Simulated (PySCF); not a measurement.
# CH₆B₂O: core binding energies at several levels of theory, part 2 of 3

PySCF 2.14.0. Atoms count from 0. The steps go on from the part before.

### Step 5. Core holes by ΔSCF: PBE, X2C

Job settings and geometry (Å):

```
{"job": {"kind": "xps", "xc": "PBE"}, "charge": 0, "multiplicity": 1}
B      1.709718     0.124134     0.249214
C      0.380506    -0.042434    -0.540454
O     -0.736382     0.668802    -0.047912
B     -1.833192     0.074049     0.434670
H      2.686276    -0.446305    -0.177954
H      1.783858     0.789519     1.253105
H      0.574488     0.281707    -1.583199
H      0.157877    -1.127731    -0.625238
H     -2.712319     0.793911     0.845868
H     -1.915838    -1.139755     0.444003
```

Level: delta-SCF UKS PBE, pcX-2 on the ionised atom, pcseg-1 elsewhere, spin-free X2C.

Log:

```text
ground state, core basis on atom 0 (B), 117 functions
  cycle   1  E = -166.38772473  |g| = 5.43e-01
  cycle   2  E = -166.10720763  |g| = 1.29e+00
  cycle   3  E = -166.44745648  |g| = 1.48e-01
  cycle   4  E = -166.45314429  |g| = 3.24e-02
  cycle   5  E = -166.45345930  |g| = 8.77e-03
  cycle   6  E = -166.45347984  |g| = 3.21e-03
  cycle   7  E = -166.45348155  |g| = 6.36e-04
  cycle   8  E = -166.45348209  |g| = 1.22e-04
  E(ground) = -166.45365658 Eh
hole in B 1s of atom 0
  cycle   1  E = -158.84540402  |g| = 1.16e+00
  cycle   2  E = -156.63096480  |g| = 2.04e+00
  cycle   3  E = -159.08236891  |g| = 4.80e-01
  cycle   4  E = -159.05523606  |g| = 4.85e-01
  cycle   5  E = -159.21821490  |g| = 2.52e-01
  cycle   6  E = -159.23993388  |g| = 1.27e-01
  cycle   7  E = -159.10754683  |g| = 3.44e-01
  cycle   8  E = -159.13059025  |g| = 3.15e-01
  cycle   9  E = -159.14227629  |g| = 3.01e-01
  cycle  10  E = -159.12979805  |g| = 3.17e-01
  cycle  11  E = -159.12475439  |g| = 3.24e-01
  cycle  12  E = -159.12226839  |g| = 3.28e-01
  cycle  13  E = -159.12141542  |g| = 3.30e-01
  cycle  14  E = -159.25571335  |g| = 7.03e-02
  cycle  15  E = -159.13447543  |g| = 3.02e-01
  cycle  16  E = -159.18817656  |g| = 2.45e-01
  cycle  17  E = -159.24769831  |g| = 1.05e-01
  cycle  18  E = -159.17440392  |g| = 2.63e-01
  cycle  19  E = -159.15731082  |g| = 2.81e-01
  cycle  20  E = -159.18126261  |g| = 2.56e-01
  cycle  21  E = -159.21007846  |g| = 2.11e-01
  cycle  22  E = -159.25831504  |g| = 2.41e-02
  cycle  23  E = -159.25869672  |g| = 6.36e-03
  cycle  24  E = -159.25875231  |g| = 1.28e-03
  cycle  25  E = -159.25874876  |g| = 2.26e-03
  cycle  26  E = -159.25875343  |g| = 2.17e-04
  E(ion) = -159.25897458 Eh   <S^2> = 1.0626   hole on atom = 1.000   binding energy = 195.777 eV
ground state, core basis on atom 1 (C), 117 functions
  cycle   1  E = -166.46144569  |g| = 7.28e-02
  cycle   2  E = -166.46136376  |g| = 2.59e-02
  cycle   3  E = -166.46130067  |g| = 3.07e-02
  cycle   4  E = -166.46151938  |g| = 1.38e-03
  cycle   5  E = -166.46151989  |g| = 7.21e-04
  cycle   6  E = -166.46152034  |g| = 1.29e-04
  E(ground) = -166.46161896 Eh
hole in C 1s of atom 1
  cycle   1  E = -155.20044642  |g| = 1.52e+00
  cycle   2  E = -153.09972386  |g| = 2.53e+00
  cycle   3  E = -155.53155552  |g| = 6.95e-01
  cycle   4  E = -155.63853217  |g| = 5.55e-01
  cycle   5  E = -155.74561966  |g| = 1.24e-01
  cycle   6  E = -155.75205930  |g| = 3.06e-02
  cycle   7  E = -155.75259470  |g| = 4.80e-03
  cycle   8  E = -155.75260688  |g| = 8.10e-04
  cycle   9  E = -155.75260714  |g| = 2.73e-04
  E(ion) = -155.75268361 Eh   <S^2> = 0.7620   hole on atom = 1.000   binding energy = 291.405 eV
ground state, core basis on atom 2 (O), 117 functions
  cycle   1  E = -166.48795165  |g| = 1.15e-01
  cycle   2  E = -166.48670691  |g| = 9.27e-02
  cycle   3  E = -166.48667282  |g| = 9.40e-02
  cycle   4  E = -166.48821001  |g| = 5.32e-03
  cycle   5  E = -166.48821707  |g| = 1.01e-03
  cycle   6  E = -166.48821697  |g| = 2.40e-04
  E(ground) = -166.48844603 Eh
hole in O 1s of atom 2
  cycle   1  E = -145.89015655  |g| = 2.25e+00
  cycle   2  E = -144.79272505  |g| = 2.61e+00
  cycle   3  E = -146.59933927  |g| = 5.19e-01
  cycle   4  E = -146.67443278  |g| = 2.73e-01
  cycle   5  E = -146.71085111  |g| = 7.39e-02
  cycle   6  E = -146.71291776  |g| = 1.06e-02
  cycle   7  E = -146.71297677  |g| = 2.72e-03
  cycle   8  E = -146.71298066  |g| = 3.95e-04
  E(ion) = -146.71314645 Eh   <S^2> = 0.7569   hole on atom = 1.000   binding energy = 538.113 eV
ground state, core basis on atom 3 (B), 117 functions
  cycle   1  E = -166.45564602  |g| = 8.32e-02
  cycle   2  E = -166.45247677  |g| = 1.43e-01
  cycle   3  E = -166.45619754  |g| = 2.78e-02
  cycle   4  E = -166.45634690  |g| = 3.87e-03
  cycle   5  E = -166.45635100  |g| = 6.06e-04
  cycle   6  E = -166.45635050  |g| = 9.15e-05
  E(ground) = -166.45662738 Eh
hole in B 1s of atom 3
  cycle   1  E = -158.85775463  |g| = 1.17e+00
  cycle   2  E = -156.61456299  |g| = 1.94e+00
  cycle   3  E = -159.03939419  |g| = 5.73e-01
  cycle   4  E = -159.22003102  |g| = 3.09e-01
  cycle   5  E = -159.21891647  |g| = 3.31e-01
  cycle   6  E = -159.26291660  |g| = 4.82e-02
  cycle   7  E = -159.26431856  |g| = 1.36e-02
  cycle   8  E = -159.26443092  |g| = 6.29e-03
  cycle   9  E = -159.26446168  |g| = 2.10e-03
  cycle  10  E = -159.26447228  |g| = 9.70e-04
  cycle  11  E = -159.26447385  |g| = 2.96e-04
  E(ion) = -159.26472359 Eh   <S^2> = 0.8022   hole on atom = 1.000   binding energy = 195.702 eV
```

Run time: 11 s. Hardware: 1 thread of Arm Neoverse V1, shared host; peak memory 0.44 GiB.

Binding energies by hole, beside the orbital energy of the ground state; the difference holds orbital relaxation and, for a density functional, its self-interaction error:

| hole | stands for | environment | ΔSCF (eV) | −ε (eV) | ⟨S²⟩ |
| --- | --- | --- | --- | --- | --- |
| B1s on B0 | B0 | boron bonded to C, 2 H | 195.78 (doubtful) | 177.7 | 1.063 |
| C1s on C1 | C1 | sp3 CH2 bonded to B and O | 291.40 | 270.6 | 0.762 |
| O1s on O2 | O2 | oxygen bonded to C, B | 538.11 | 511.5 | 0.757 |
| B1s on B3 | B3 | boron bonded to O, 2 H | 195.70 | 177.4 | 0.802 |

Doubtful: the ion did not converge, its hole moved, or its ⟨S²⟩ is well above 0.75.

### Step 6. Core-electron binding energies: HF, X2C

Same as in step 5 but for these lines:

```diff
@@ -1,2 +1,2 @@
-{"job": {"kind": "xps", "xc": "PBE"}, "charge": 0, "multiplicity": 1}
+{"job": {"kind": "xps", "xc": "HF"}, "charge": 0, "multiplicity": 1}
 B      1.709718     0.124134     0.249214
```

Method: delta-SCF UKS HF, pcX-2 on the ionised atom, pcseg-1 elsewhere, spin-free X2C.

Log:

```text
ground state, core basis on atom 0 (B), 117 functions
  cycle   1  E = -165.56536530  |g| = 4.92e-01
  cycle   2  E = -165.62485509  |g| = 2.54e-01
  cycle   3  E = -165.63743739  |g| = 6.74e-02
  cycle   4  E = -165.63873592  |g| = 1.20e-02
  cycle   5  E = -165.63878654  |g| = 2.86e-03
  cycle   6  E = -165.63879011  |g| = 7.07e-04
  cycle   7  E = -165.63879043  |g| = 1.62e-04
  E(ground) = -165.63879043 Eh
hole in B 1s of atom 0
  cycle   1  E = -158.02237408  |g| = 1.13e+00
  cycle   2  E = -158.34110859  |g| = 3.68e-01
  cycle   3  E = -158.40331174  |g| = 9.01e-02
  cycle   4  E = -158.40746742  |g| = 2.37e-02
  cycle   5  E = -158.40800860  |g| = 1.32e-02
  cycle   6  E = -158.40829205  |g| = 6.48e-03
  cycle   7  E = -158.40837391  |g| = 2.88e-03
  cycle   8  E = -158.40838988  |g| = 1.24e-03
  cycle   9  E = -158.40839372  |g| = 4.03e-04
  E(ion) = -158.40839372 Eh   <S^2> = 0.7746   hole on atom = 1.000   binding energy = 196.749 eV
ground state, core basis on atom 1 (C), 117 functions
  cycle   1  E = -165.64839276  |g| = 2.76e-02
  cycle   2  E = -165.64846832  |g| = 4.03e-03
  cycle   3  E = -165.64847201  |g| = 1.56e-03
  cycle   4  E = -165.64847262  |g| = 2.82e-04
  E(ground) = -165.64847262 Eh
hole in C 1s of atom 1
  cycle   1  E = -154.36898844  |g| = 1.49e+00
  cycle   2  E = -154.71436532  |g| = 7.78e-01
  cycle   3  E = -154.90872169  |g| = 1.21e-01
  cycle   4  E = -154.91455241  |g| = 3.31e-02
  cycle   5  E = -154.91523932  |g| = 1.77e-02
  cycle   6  E = -154.91572152  |g| = 1.07e-02
  cycle   7  E = -154.91604104  |g| = 4.17e-03
  cycle   8  E = -154.91609238  |g| = 1.50e-03
  cycle   9  E = -154.91609753  |g| = 7.21e-04
  cycle  10  E = -154.91609883  |g| = 2.60e-04
  E(ion) = -154.91609883 Eh   <S^2> = 0.7921   hole on atom = 1.000   binding energy = 292.043 eV
ground state, core basis on atom 2 (O), 117 functions
  cycle   1  E = -165.67944984  |g| = 3.65e-02
  cycle   2  E = -165.67955405  |g| = 7.49e-03
  cycle   3  E = -165.67956159  |g| = 4.58e-03
  cycle   4  E = -165.67956486  |g| = 4.43e-04
  E(ground) = -165.67956486 Eh
hole in O 1s of atom 2
  cycle   1  E = -145.09206909  |g| = 2.21e+00
  cycle   2  E = -145.61582591  |g| = 1.17e+00
  cycle   3  E = -145.90545240  |g| = 1.04e-01
  cycle   4  E = -145.90870797  |g| = 2.06e-02
  cycle   5  E = -145.90908376  |g| = 9.70e-03
  cycle   6  E = -145.90918734  |g| = 3.44e-03
  cycle   7  E = -145.90920151  |g| = 1.10e-03
  cycle   8  E = -145.90920299  |g| = 3.06e-04
  E(ion) = -145.90920299 Eh   <S^2> = 0.7685   hole on atom = 1.000   binding energy = 537.979 eV
ground state, core basis on atom 3 (B), 117 functions
  cycle   1  E = -165.64258763  |g| = 4.33e-02
  cycle   2  E = -165.64278255  |g| = 2.64e-02
  cycle   3  E = -165.64290292  |g| = 2.87e-03
  cycle   4  E = -165.64290506  |g| = 3.84e-04
  E(ground) = -165.64290506 Eh
hole in B 1s of atom 3
  cycle   1  E = -158.02322314  |g| = 1.14e+00
  cycle   2  E = -158.32364784  |g| = 4.49e-01
  cycle   3  E = -158.39584993  |g| = 1.62e-01
  cycle   4  E = -158.40571231  |g| = 4.52e-02
  cycle   5  E = -158.40684871  |g| = 1.60e-02
  cycle   6  E = -158.40739534  |g| = 1.26e-02
  cycle   7  E = -158.40799256  |g| = 1.04e-02
  cycle   8  E = -158.40861126  |g| = 9.21e-03
  cycle   9  E = -158.40939599  |g| = 8.19e-03
  cycle  10  E = -158.41058394  |g| = 6.69e-03
  cycle  11  E = -158.41068878  |g| = 3.14e-03
  cycle  12  E = -158.41083247  |g| = 4.04e-03
  cycle  13  E = -158.41084445  |g| = 8.43e-04
  cycle  14  E = -158.41085143  |g| = 1.05e-03
  cycle  15  E = -158.41085431  |g| = 1.65e-04
  E(ion) = -158.41085431 Eh   <S^2> = 1.0223   hole on atom = 1.000   binding energy = 196.794 eV
```

Run time: 7.3 s. Hardware: 1 thread of Arm Neoverse V1, shared host; peak memory 0.44 GiB.

The holes in one table. −ε is the ground-state orbital energy:

| hole | stands for | environment | ΔSCF (eV) | −ε (eV) | ⟨S²⟩ |
| --- | --- | --- | --- | --- | --- |
| B1s on B0 | B0 | boron bonded to C, 2 H | 196.75 | 207.3 | 0.775 |
| C1s on C1 | C1 | sp3 CH2 bonded to B and O | 292.04 | 306.9 | 0.792 |
| O1s on O2 | O2 | oxygen bonded to C, B | 537.98 | 560.2 | 0.769 |
| B1s on B3 | B3 | boron bonded to O, 2 H | 196.79 (doubtful) | 207.3 | 1.022 |

Doubtful: the ion did not converge, its hole moved, or its ⟨S²⟩ is well above 0.75.

### Step 7. X-ray photoelectron lines: SCAN, X2C

Same as in step 6 but for these lines:

```diff
@@ -1,2 +1,2 @@
-{"job": {"kind": "xps", "xc": "HF"}, "charge": 0, "multiplicity": 1}
+{"job": {"kind": "xps", "basis": "pcX-1"}, "charge": 0, "multiplicity": 1}
 B      1.709718     0.124134     0.249214
```

With the program's defaults for keys left out, this is: delta-SCF UKS SCAN, pcX-1 on the ionised atom, pcseg-1 elsewhere, spin-free X2C.

Log:

```text
ground state, core basis on atom 0 (B), 96 functions
  cycle   1  E = -166.53177354  |g| = 5.06e-01
  cycle   2  E = -166.36695178  |g| = 1.04e+00
  cycle   3  E = -166.58291205  |g| = 1.13e-01
  cycle   4  E = -166.58598523  |g| = 2.28e-02
  cycle   5  E = -166.58613961  |g| = 7.12e-03
  cycle   6  E = -166.58615160  |g| = 2.75e-03
  cycle   7  E = -166.58615340  |g| = 6.28e-04
  cycle   8  E = -166.58615347  |g| = 9.80e-05
  E(ground) = -166.59397994 Eh
hole in B 1s of atom 0
  cycle   1  E = -158.96009904  |g| = 1.14e+00
  cycle   2  E = -157.03485097  |g| = 1.86e+00
  cycle   3  E = -159.18880485  |g| = 4.74e-01
  cycle   4  E = -159.34615245  |g| = 1.45e-01
  cycle   5  E = -159.17985388  |g| = 3.98e-01
  cycle   6  E = -159.34819269  |g| = 1.02e-01
  cycle   7  E = -159.21876868  |g| = 3.49e-01
  cycle   8  E = -159.23175011  |g| = 3.25e-01
  cycle   9  E = -159.24171961  |g| = 3.14e-01
  cycle  10  E = -159.25166131  |g| = 3.05e-01
  cycle  11  E = -159.24917317  |g| = 3.05e-01
  cycle  12  E = -159.26849963  |g| = 2.85e-01
  cycle  13  E = -159.28298364  |g| = 2.68e-01
  cycle  14  E = -159.35821367  |g| = 5.30e-02
  cycle  15  E = -159.35944809  |g| = 2.58e-02
  cycle  16  E = -159.35973610  |g| = 1.63e-02
  cycle  17  E = -159.35971414  |g| = 1.69e-02
  cycle  18  E = -159.35968800  |g| = 1.72e-02
  cycle  19  E = -159.35992469  |g| = 5.04e-03
  cycle  20  E = -159.35993251  |g| = 3.48e-03
  cycle  21  E = -159.35994248  |g| = 5.73e-04
  cycle  22  E = -159.35994228  |g| = 3.28e-04
  E(ion) = -159.36843229 Eh   <S^2> = 1.0889   hole on atom = 1.000   binding energy = 196.617 eV
ground state, core basis on atom 1 (C), 96 functions
  cycle   1  E = -166.58739011  |g| = 3.20e-02
  cycle   2  E = -166.58724824  |g| = 3.78e-02
  cycle   3  E = -166.58758117  |g| = 3.87e-03
  cycle   4  E = -166.58758428  |g| = 1.61e-03
  cycle   5  E = -166.58758464  |g| = 1.57e-04
  E(ground) = -166.59408635 Eh
hole in C 1s of atom 1
  cycle   1  E = -155.29405321  |g| = 1.50e+00
  cycle   2  E = -153.88312757  |g| = 2.18e+00
  cycle   3  E = -155.72144760  |g| = 5.23e-01
  cycle   4  E = -155.78978528  |g| = 3.89e-01
  cycle   5  E = -155.84385680  |g| = 9.65e-02
  cycle   6  E = -155.84736569  |g| = 2.00e-02
  cycle   7  E = -155.84759916  |g| = 4.01e-03
  cycle   8  E = -155.84761839  |g| = 1.73e-03
  cycle   9  E = -155.84762309  |g| = 7.60e-04
  cycle  10  E = -155.84762396  |g| = 1.75e-04
  E(ion) = -155.85302456 Eh   <S^2> = 0.7719   hole on atom = 1.000   binding energy = 292.279 eV
ground state, core basis on atom 2 (O), 96 functions
  cycle   1  E = -166.59051051  |g| = 4.04e-02
  cycle   2  E = -166.59016021  |g| = 5.13e-02
  cycle   3  E = -166.59080943  |g| = 1.11e-02
  cycle   4  E = -166.59082099  |g| = 7.79e-03
  cycle   5  E = -166.59083269  |g| = 4.43e-04
  E(ground) = -166.59497610 Eh
hole in O 1s of atom 2
  cycle   1  E = -145.96472034  |g| = 2.22e+00
  cycle   2  E = -145.37356135  |g| = 2.25e+00
  cycle   3  E = -146.70769429  |g| = 4.48e-01
  cycle   4  E = -146.76751609  |g| = 1.44e-01
  cycle   5  E = -146.77721161  |g| = 4.57e-02
  cycle   6  E = -146.77811658  |g| = 7.52e-03
  cycle   7  E = -146.77814114  |g| = 2.21e-03
  cycle   8  E = -146.77814369  |g| = 6.15e-04
  cycle   9  E = -146.77814426  |g| = 1.66e-04
  E(ion) = -146.78329267 Eh   <S^2> = 0.7615   hole on atom = 1.000   binding energy = 539.103 eV
ground state, core basis on atom 3 (B), 96 functions
  cycle   1  E = -166.58772982  |g| = 3.57e-02
  cycle   2  E = -166.58727990  |g| = 5.70e-02
  cycle   3  E = -166.58788829  |g| = 1.01e-02
  cycle   4  E = -166.58790843  |g| = 2.04e-03
  cycle   5  E = -166.58790759  |g| = 2.63e-04
  E(ground) = -166.59571414 Eh
hole in B 1s of atom 3
  cycle   1  E = -158.97163038  |g| = 1.15e+00
  cycle   2  E = -156.99474479  |g| = 1.75e+00
  cycle   3  E = -159.15103209  |g| = 5.55e-01
  cycle   4  E = -159.32929383  |g| = 2.59e-01
  cycle   5  E = -159.33362719  |g| = 2.75e-01
  cycle   6  E = -159.36353987  |g| = 3.92e-02
  cycle   7  E = -159.36450431  |g| = 1.45e-02
  cycle   8  E = -159.36470669  |g| = 8.45e-03
  cycle   9  E = -159.36479137  |g| = 5.87e-03
  cycle  10  E = -159.36486216  |g| = 3.66e-03
  cycle  11  E = -159.36489616  |g| = 1.10e-03
  cycle  12  E = -159.36489763  |g| = 3.61e-04
  E(ion) = -159.37238415 Eh   <S^2> = 0.8395   hole on atom = 1.000   binding energy = 196.557 eV
```

Wall time 15 s (1 thread of Arm Neoverse V1, shared host); peak memory 0.44 GiB.

Binding energies by hole, beside the orbital energy of the ground state; the difference holds orbital relaxation and, for a density functional, its self-interaction error:

| hole | stands for | environment | ΔSCF (eV) | −ε (eV) | ⟨S²⟩ |
| --- | --- | --- | --- | --- | --- |
| B1s on B0 | B0 | boron bonded to C, 2 H | 196.62 (doubtful) | 180.6 | 1.089 |
| C1s on C1 | C1 | sp3 CH2 bonded to B and O | 292.28 | 274.9 | 0.772 |
| O1s on O2 | O2 | oxygen bonded to C, B | 539.10 | 517.2 | 0.762 |
| B1s on B3 | B3 | boron bonded to O, 2 H | 196.56 | 180.3 | 0.839 |

Doubtful: the ion did not converge, its hole moved, or its ⟨S²⟩ is well above 0.75. Rows just under that mark are hardly safer.

(Part 2 of 3 ends here.)
